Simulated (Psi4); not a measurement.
# InSiH4F (SMILES [F][InH][SiH3]): MP3/def2-SVP (core potential), part 2 of 2

Psi4 1.11.

## (3) The triplet, same level

calc.inp reads:

```
memory 2200 MB

molecule m {
  0 3
  F
  In 1 R2
  Si 2 R3 1 A3
  H 2 R4 1 A4 3 D4
  H 3 R5 2 A5 4 D5
  H 3 R6 5 A6 2 D6
  H 3 R7 5 A7 6 D7

  R2 = 1.967703
  R3 = 2.558492
  A3 = 109.21526
  R4 = 1.714032
  A4 = 109.3978
  D4 = -179.99118
  R5 = 1.486283
  A5 = 109.16118
  D5 = -120.91742
  R6 = 1.48646
  A6 = 109.17416
  D6 = 119.22393
  R7 = 1.486801
  A7 = 108.98082
  D7 = 118.89951
  symmetry c1
}

set {
  basis def2-SVP
  reference uhf
  puream true
  e_convergence 1e-09
  d_convergence 1e-08
  scf_type pk
  num_frozen_docc 10
  maxiter 100
  mp_type conv
}

energy("mp3")
```

Command:

```bash
$ psi4 calc.inp calc.out -n 1
```

calc.out:

```text
Psi4 1.11 release

   => Loading Basis Set <=

    Name: DEF2-SVP
    Role: ORBITAL
    Keyword: BASIS

    !!!  WARNING: ECP capability is in beta. Please check occupations closely.  !!!

         ---------------------------------------------------------
                                   SCF
                              UHF Reference
                        1 Threads,   2098 MiB Core
         ---------------------------------------------------------

  ==> Geometry <==

    Molecular point group: c1
    Full point group: C1

    Geometry (in Angstrom), charge = 0, multiplicity = 3:

       Center              X                  Y                   Z               Mass
    ------------   -----------------  -----------------  -----------------  -----------------
         F            0.000009249824     0.450377918719    -1.906004821724    18.998403162730
         IN           0.000009249824     0.450377918719     0.061698178276   114.903878776000
         SI           0.000009249824    -1.965577286957     0.903744351732    27.976926534650
         H           -0.000239627296     2.067113578106     0.630970909707     1.007825032230
         H            1.204630633974    -2.663553532007     0.383404426025     1.007825032230
         H           -1.218045193442    -2.655707145541     0.404117007475     1.007825032230
         H            0.012168458396    -2.022399102453     2.389409404337     1.007825032230

  Running in c1 symmetry.

  Rotational constants: A =      0.29722  B =      0.08187  C =      0.06567 [cm^-1]
  Rotational constants: A =   8910.52061  B =   2454.38465  C =   1968.67684 [MHz]
  Nuclear repulsion =  168.681576215732235

  Charge       = 0
  Multiplicity = 3
  Electrons    = 48
  Nalpha       = 25
  Nbeta        = 23

  ==> Algorithm <==

  SCF Algorithm Type is PK.
  DIIS enabled.
  MOM disabled.
  Fractional occupation disabled.
  Guess Type is SAD.
  Energy threshold   = 1.00e-09
  Density threshold  = 1.00e-08
  Integral threshold = 1.00e-12

  ==> Primary Basis <==

  Basis Set: DEF2-SVP
    Blend: DEF2-SVP
    Number of shells: 36
    Number of basis functions: 78
    Number of Cartesian functions: 82
    Spherical Harmonics?: true
    Max angular momentum: 2

  Core potential: DEF2-SVP
    Number of shells: 4
    Number of ECP primitives: 18
    Number of ECP core electrons: 28
    Max angular momentum: 3

  ==> Integral Setup <==

  Using in-core PK algorithm.
   Calculation information:
      Number of atoms:                   7
      Number of AO shells:              36
      Number of primitives:             73
      Number of atomic orbitals:        82
      Number of basis functions:        78

      Integral cutoff                 1.00e-12
      Number of threads:                 1

  Performing in-core PK
  Using 9495642 doubles for integral storage.
  We computed 193222 shell quartets total.
  Whereas there are 222111 unique shell quartets.

  ==> DiskJK: Disk-Based J/K Matrices <==

    J tasked:                  Yes
    K tasked:                  Yes
    wK tasked:                  No
    Memory [MiB]:             1573
    Schwarz Cutoff:          1E-12

  Minimum eigenvalue in the overlap matrix is 8.6763275299E-03.
  Reciprocal condition number of the overlap matrix is 1.9527497857E-03.
    Using symmetric orthogonalization.

  ==> Pre-Iterations <==

  SCF Guess: Superposition of Atomic Densities via on-the-fly atomic UHF (no occupation information).

   -------------------------
    Irrep   Nso     Nmo
   -------------------------
     A         78      78
   -------------------------
    Total      78      78
   -------------------------

  ==> Iterations <==

                        Total Energy        Delta E     RMS |[F,P]|

   @UHF iter SAD:  -577.82686735487687   -5.77827e+02   0.00000e+00
   @UHF iter   1:  -579.48746241325955   -1.66060e+00   5.70956e-03 ADIIS/DIIS
   @UHF iter   2:  -579.55079007087943   -6.33277e-02   4.12422e-03 ADIIS/DIIS
   @UHF iter   3:  -579.58496182233409   -3.41718e-02   4.96376e-04 ADIIS/DIIS
   @UHF iter   4:  -579.58749367186147   -2.53185e-03   1.76033e-04 ADIIS/DIIS
   @UHF iter   5:  -579.58805222011586   -5.58548e-04   8.47582e-05 DIIS
   @UHF iter   6:  -579.58826494892071   -2.12729e-04   5.99168e-05 DIIS
   @UHF iter   7:  -579.58841446028271   -1.49511e-04   4.56077e-05 DIIS
   @UHF iter   8:  -579.58854383437995   -1.29374e-04   2.62131e-05 DIIS
   @UHF iter   9:  -579.58858776156762   -4.39272e-05   1.04374e-05 DIIS
   @UHF iter  10:  -579.58859229871803   -4.53715e-06   4.47472e-06 DIIS
   @UHF iter  11:  -579.58859300438780   -7.05670e-07   1.42995e-06 DIIS
   @UHF iter  12:  -579.58859305000965   -4.56218e-08   5.20361e-07 DIIS
   @UHF iter  13:  -579.58859305511851   -5.10886e-09   2.21758e-07 DIIS
   @UHF iter  14:  -579.58859305612316   -1.00465e-09   1.04913e-07 DIIS
   @UHF iter  15:  -579.58859305635269   -2.29534e-10   3.75510e-08 DIIS
   @UHF iter  16:  -579.58859305637372   -2.10321e-11   1.51999e-08 DIIS
   @UHF iter  17:  -579.58859305637588   -2.16005e-12   6.10051e-09 DIIS
  Energy and wave function converged.

  ==> Post-Iterations <==

   @Spin Contamination Metric:   7.062789942E-03
   @S^2 Expected:                2.000000000E+00
   @S^2 Observed:                2.007062790E+00
   @S   Expected:                1.000000000E+00
   @S   Observed:                1.000000000E+00

    Orbital Energies [Eh]
    ---------------------

    Alpha Occupied:

       1A    -68.846710     2A    -26.175972     3A     -6.217468
       4A     -5.408777     5A     -4.333888     6A     -4.324943
       7A     -4.324373     8A     -3.668974     9A     -3.663438
      10A     -3.659753    11A     -1.427639    12A     -1.061229
      13A     -1.054163    14A     -1.052516    15A     -1.044300
      16A     -1.042984    17A     -0.802779    18A     -0.610098
      19A     -0.555563    20A     -0.553538    21A     -0.548047
      22A     -0.547648    23A     -0.505957    24A     -0.450961
      25A     -0.215092

    Alpha Virtual:

      26A      0.052654    27A      0.074104    28A      0.120763
      29A      0.141335    30A      0.156650    31A      0.186893
      32A      0.268527    33A      0.272724    34A      0.289940
      35A      0.350039    36A      0.384174    37A      0.394310
      38A      0.444076    39A      0.448812    40A      0.470982
      41A      0.506461    42A      0.511565    43A      0.567333
      44A      0.641549    45A      0.670142    46A      0.684789
      47A      0.707309    48A      0.718878    49A      0.755525
      50A      1.001662    51A      1.054792    52A      1.095654
      53A      1.100544    54A      1.577495    55A      1.615750
      56A      1.624683    57A      1.627224    58A      1.701228
      59A      1.717144    60A      1.770644    61A      1.853359
      62A      1.861882    63A      1.938440    64A      1.941389
      65A      2.047949    66A      2.139488    67A      2.207718
      68A      2.419985    69A      2.421518    70A      3.561403
      71A      3.563679    72A      3.574195    73A      3.587384
      74A      3.637470    75A     16.392467    76A     16.958436
      77A     17.200884    78A     61.660314

    Beta Occupied:

       1A    -68.843685     2A    -26.172080     3A     -6.213260
       4A     -5.404019     5A     -4.323392     6A     -4.322942
       7A     -4.318570     8A     -3.663228     9A     -3.659828
      10A     -3.657793    11A     -1.417549    12A     -1.052318
      13A     -1.047841    14A     -1.044528    15A     -1.039892
      16A     -1.038778    17A     -0.748203    18A     -0.569066
      19A     -0.537985    20A     -0.534075    21A     -0.525851
      22A     -0.525743    23A     -0.444895

    Beta Virtual:

      24A     -0.106193    25A      0.061762    26A      0.098413
      27A      0.125537    28A      0.156556    29A      0.160411
      30A      0.171109    31A      0.200099    32A      0.307475
      33A      0.311275    34A      0.325698    35A      0.375989
      36A      0.408958    37A      0.423937    38A      0.455585
      39A      0.466210    40A      0.520179    41A      0.536041
      42A      0.553191    43A      0.607935    44A      0.672318
      45A      0.680552    46A      0.704321    47A      0.725521
      48A      0.737533    49A      0.779023    50A      1.026568
      51A      1.078455    52A      1.111753    53A      1.112806
      54A      1.585059    55A      1.626267    56A      1.630299
      57A      1.634148    58A      1.715932    59A      1.726647
      60A      1.787226    61A      1.865235    62A      1.871120
      63A      1.946737    64A      1.951711    65A      2.056315
      66A      2.150642    67A      2.215851    68A      2.426556
      69A      2.431408    70A      3.567495    71A      3.569678
      72A      3.579126    73A      3.591995    74A      3.642399
      75A     16.403321    76A     16.961028    77A     17.208398
      78A     61.661264

    Final Occupation by Irrep:
              A
    DOCC [    23 ]
    SOCC [     2 ]
    NA   [    25 ]
    NB   [    23 ]

  @UHF Final Energy:  -579.58859305637588

   => Energetics <=

    Nuclear Repulsion Energy =            168.6815762157322354
    One-Electron Energy =               -1213.3380057074359684
    Two-Electron Energy =                 465.0678364353277061
    Total Energy =                       -579.5885930563758848

  UHF NO Occupations:
  HONO-2 :   23  A 1.9986416
  HONO-1 :   24  A 1.0000000
  HONO-0 :   25  A 1.0000000
  LUNO+0 :   26  A 0.0013584
  LUNO+1 :   27  A 0.0007189
  LUNO+2 :   28  A 0.0004363
  LUNO+3 :   29  A 0.0003570

Computation Completed

Properties will be evaluated at   0.000000,   0.000000,   0.000000 [a0]

Properties computed using the SCF density matrix

 Multipole Moments:

 ------------------------------------------------------------------------------------
     Multipole            Electronic (a.u.)      Nuclear  (a.u.)        Total (a.u.)
 ------------------------------------------------------------------------------------

 L = 1.  Multiply by 2.5417464519 to convert [e a0] to [Debye]
 Dipole X            :          0.0007574           -0.0020385           -0.0012811
 Dipole Y            :         35.0822893          -36.4363587           -1.3540694
 Dipole Z            :          0.6058024            1.1375037            1.7433060
 Magnitude           :                                                    2.2074015

 ------------------------------------------------------------------------------------

	total time  =          3 seconds =       0.05 minutes
 MINTS: Wrapper to libmints.

   Calculation information:
      Number of threads:                 1
      Number of atoms:                   7
      Number of AO shells:              36
      Number of SO shells:              36
      Number of primitives:             73
      Number of atomic orbitals:        82
      Number of basis functions:        78

      Number of irreps:                  1
      Integral cutoff                 1.00e-12
      Number of functions per irrep: [  78 ]

 OEINTS: Overlap, kinetic, potential, dipole, and quadrupole integrals
         stored in file 35.

      Computing two-electron integrals...done
      Computed 3118121 non-zero two-electron integrals.
        Stored in file 33.

  Module OCC Options:
  ----------------------------------------------------------------------------
  ACTIVE                        => (empty)
  BASIS_RELATIVISTIC            => (empty)
  BENCH                         => (empty)
  CACHELEVEL                    => (empty)
  CCL_ENERGY                    => (empty)
  CC_MAXITER                    => (empty)
  CC_TYPE                       => (empty)
  CEPA_OS_SCALE                 => (empty)
  CEPA_SOS_SCALE                => (empty)
  CEPA_SS_SCALE                 => (empty)
  CEPA_TYPE                     => (empty)
  CI_TYPE                       => (empty)
  CUBEPROP_BASIS_FUNCTIONS      => (empty)
  CUBEPROP_FILEPATH             => (empty)
  CUBEPROP_ISOCONTOUR_THRESHOLD => (empty)
  CUBEPROP_ORBITALS             => (empty)
  CUBEPROP_TASKS                => (empty)
  CUBIC_BASIS_TOLERANCE         => (empty)
  CUBIC_BLOCK_MAX_POINTS        => (empty)
  CUBIC_GRID_OVERAGE            => (empty)
  CUBIC_GRID_SPACING            => (empty)
  CUTOFF                        => (empty)
  DDX                           => (empty)
  DEBUG                         => (empty)
  DERTYPE                       => (empty)
  DF_BASIS_CC                   => (empty)
  DIE_IF_NOT_CONVERGED          => (empty)
  DIIS_MAX_VECS                 => (empty)
  DIIS_MIN_VECS                 => (empty)
  DKH_ORDER                     => (empty)
  DOCC                          => (empty)
  DO_DIIS                       => (empty)
  DO_LEVEL_SHIFT                => (empty)
  DO_SCS                        => (empty)
  DO_SOS                        => (empty)
  E3_SCALE                      => (empty)
  EA_POLES                      => (empty)
  EKT_EA                        => (empty)
  EKT_IP                        => (empty)
  EP_EA_POLES                   => (empty)
  EP_IP_POLES                   => (empty)
  EP_MAXITER                    => (empty)
  EXTERNAL_POTENTIAL_SYMMETRY   => (empty)
  E_CONVERGENCE                 => 1e-09           !
  FREEZE_CORE                   => (empty)
  FREEZE_CORE_POLICY            => (empty)
  FROZEN_DOCC                   => (empty)
  FROZEN_UOCC                   => (empty)
  INTEGRAL_PACKAGE              => (empty)
  IP_POLES                      => (empty)
  LEVEL_SHIFT                   => (empty)
  LITERAL_CFOUR                 => (empty)
  LS_THC_BASIS_TOLERANCE        => (empty)
  LS_THC_DF                     => (empty)
  LS_THC_PRUNING_SCHEME         => (empty)
  LS_THC_RADIAL_POINTS          => (empty)
  LS_THC_SPHERICAL_POINTS       => (empty)
  LS_THC_S_EPSILON              => (empty)
  LS_THC_WEIGHTS_TOLERANCE      => (empty)
  MAT_NUM_COLUMN_PRINT          => (empty)
  MAX_MOGRAD_CONVERGENCE        => (empty)
  MAX_RADIAL_MOMENT             => (empty)
  MBIS_D_CONVERGENCE            => (empty)
  MBIS_MAXITER                  => (empty)
  MBIS_PRUNING_SCHEME           => (empty)
  MBIS_RADIAL_POINTS            => (empty)
  MBIS_SPHERICAL_POINTS         => (empty)
  MOGRAD_DAMPING                => (empty)
  MOLDEN_WITH_VIRTUAL           => (empty)
  MO_MAXITER                    => (empty)
  MO_READ                       => (empty)
  MO_STEP_MAX                   => (empty)
  MO_WRITE                      => (empty)
  MP2_OS_SCALE                  => (empty)
  MP2_SOS_SCALE                 => (empty)
  MP2_SOS_SCALE2                => (empty)
  MP2_SS_SCALE                  => (empty)
  MP2_TYPE                      => (empty)
  MP_TYPE                       => CONV            !
  NAT_ORBS                      => (empty)
  NUM_FROZEN_DOCC               => 10              !
  NUM_FROZEN_UOCC               => (empty)
  NUM_GPUS                      => (empty)
  OCC_ORBS_PRINT                => (empty)
  OEPROP                        => (empty)
  OPT_METHOD                    => (empty)
  ORBITAL_OPTIMIZER_PACKAGE     => (empty)
  ORB_OPT                       => FALSE           !
  ORB_RESP_SOLVER               => (empty)
  ORTH_TYPE                     => (empty)
  OS_SCALE                      => (empty)
  PARENT_SYMMETRY               => (empty)
  PCG_BETA_TYPE                 => (empty)
  PCG_CONVERGENCE               => (empty)
  PCG_MAXITER                   => (empty)
  PCM                           => (empty)
  PE                            => (empty)
  PRINT                         => (empty)
  PRINT_NOONS                   => (empty)
  PROPERTIES                    => (empty)
  PROPERTIES_ORIGIN             => (empty)
  PUREAM                        => TRUE            !
  QC_MODULE                     => (empty)
  RAS1                          => (empty)
  RAS2                          => (empty)
  RAS3                          => (empty)
  RAS4                          => (empty)
  RELATIVISTIC                  => (empty)
  RELAXED                       => (empty)
  REMP_A                        => (empty)
  RESTRICTED_DOCC               => (empty)
  RESTRICTED_UOCC               => (empty)
  RMS_MOGRAD_CONVERGENCE        => (empty)
  R_CONVERGENCE                 => (empty)
  SCF_TYPE                      => PK              !
  SCREENING                     => (empty)
  SCS_TYPE                      => (empty)
  SOCC                          => (empty)
  SOS_TYPE                      => (empty)
  SPIN_SCALE_TYPE               => NONE            !
  SS_SCALE                      => (empty)
  SYMMETRIZE                    => (empty)
  TPDM_ABCD_TYPE                => (empty)
  WFN                           => (empty)
  WFN_TYPE                      => OMP3            !
  WRITER_FILE_LABEL             => (empty)
  ZORA_BASIS_TOLERANCE          => (empty)
  ZORA_NR_DEBUG                 => (empty)
  ZORA_PRUNING_SCHEME           => (empty)
  ZORA_RADIAL_POINTS            => (empty)
  ZORA_SPHERICAL_POINTS         => (empty)

 ==============================================================================
 ==============================================================================
 ==============================================================================

                             MP3

 ==============================================================================
 ==============================================================================
 ==============================================================================

	MO spaces per irreps...

	IRREP   FC   AOCC  BOCC  AVIR    BVIR  FV
	==========================================
	   A    10    15    13    53     55     0
	==========================================

	Computing MP2 energy using SCF MOs (Canonical MP2)...
	==============================================================================
	Nuclear Repulsion Energy (a.u.)    :   168.68157621573224
	SCF Energy (a.u.)                  :  -579.58859305637588
	REF Energy (a.u.)                  :  -579.58859305637588
	Alpha-Alpha Contribution (a.u.)    :    -0.04883675603864
	Alpha-Beta Contribution (a.u.)     :    -0.28250255580306
	Beta-Beta Contribution (a.u.)      :    -0.03862151233341
	Scaled_SS Correlation Energy (a.u.):    -0.02915275612402
	Scaled_OS Correlation Energy (a.u.):    -0.33900306696367
	SCS-MP2 Total Energy (a.u.)        :  -579.95674887946348
	SOS-MP2 Total Energy (a.u.)        :  -579.95584637891989
	SCSN-MP2 Total Energy (a.u.)       :  -579.74251960871072
	SCS-MP2-VDW Total Energy (a.u.)    :  -579.99392546198987
	SOS-PI-MP2 Total Energy (a.u.)     :  -579.98409663450013
	MP2 Correlation Energy (a.u.)      :    -0.36996082417510
	MP2 Total Energy (a.u.)            :  -579.95855388055099
	==============================================================================

	Computing MP3 energy using SCF MOs (Canonical MP3)...
	==============================================================================
	Nuclear Repulsion Energy (a.u.)    :   168.68157621573224
	SCF Energy (a.u.)                  :  -579.58859305637588
	REF Energy (a.u.)                  :  -579.58859305637588
	Alpha-Alpha Contribution (a.u.)    :    -0.04733414804526
	Alpha-Beta Contribution (a.u.)     :    -0.31129680543460
	Beta-Beta Contribution (a.u.)      :    -0.03539501421554
	MP2.5 Correlation Energy (a.u.)    :    -0.38199339593524
	MP2.5 Total Energy (a.u.)          :  -579.97058645231118
	SCS-MP3 Total Energy (a.u.)        :  -579.96276516534351
	3rd Order Energy (a.u.)            :    -0.02406514352026
	MP3 Correlation Energy (a.u.)      :    -0.39402596769540
	MP3 Total Energy (a.u.)            :  -579.98261902407125
	==============================================================================

	total time  =          6 seconds =       0.10 minutes

    Psi4 run time: 0:00:09.91
```

It took 12 s on 1 thread of Intel Xeon Platinum 8259CL at 2.50GHz (Skylake/Cascade Lake), shared host; peak memory 0.41 GiB.

## (4) Summary of results

This closing draws on all 2 parts.

Level: MP3/def2-SVP (core potential), 10 core orbitals frozen.

| quantity | value |
| --- | --- |
| singlet: total energy | -580.14769 Eh |
| singlet: HOMO energy (Hartree–Fock orbitals) | -10.42 eV |
| singlet: LUMO energy (Hartree–Fock orbitals) | 0.57 eV |
| singlet: HOMO–LUMO gap (Hartree–Fock orbitals) | 10.99 eV |
| singlet: correlation energy (10 core orbitals frozen) | -403.2 mEh |
| triplet: total energy | -579.98262 Eh |
| triplet: HOMO energy (Hartree–Fock orbitals) (highest over α and β) | -5.85 eV |
| triplet: LUMO energy (Hartree–Fock orbitals) (lowest over α and β) | -2.89 eV |
| triplet: correlation energy (10 core orbitals frozen) | -394.0 mEh |
| triplet: ⟨S²⟩ of the reference determinant | 2.007 |
| vertical energy of the triplet above the singlet | 4.492 eV |

What this shows: At this shape the triplet lies 4.49 eV (433 kJ/mol) above the singlet.
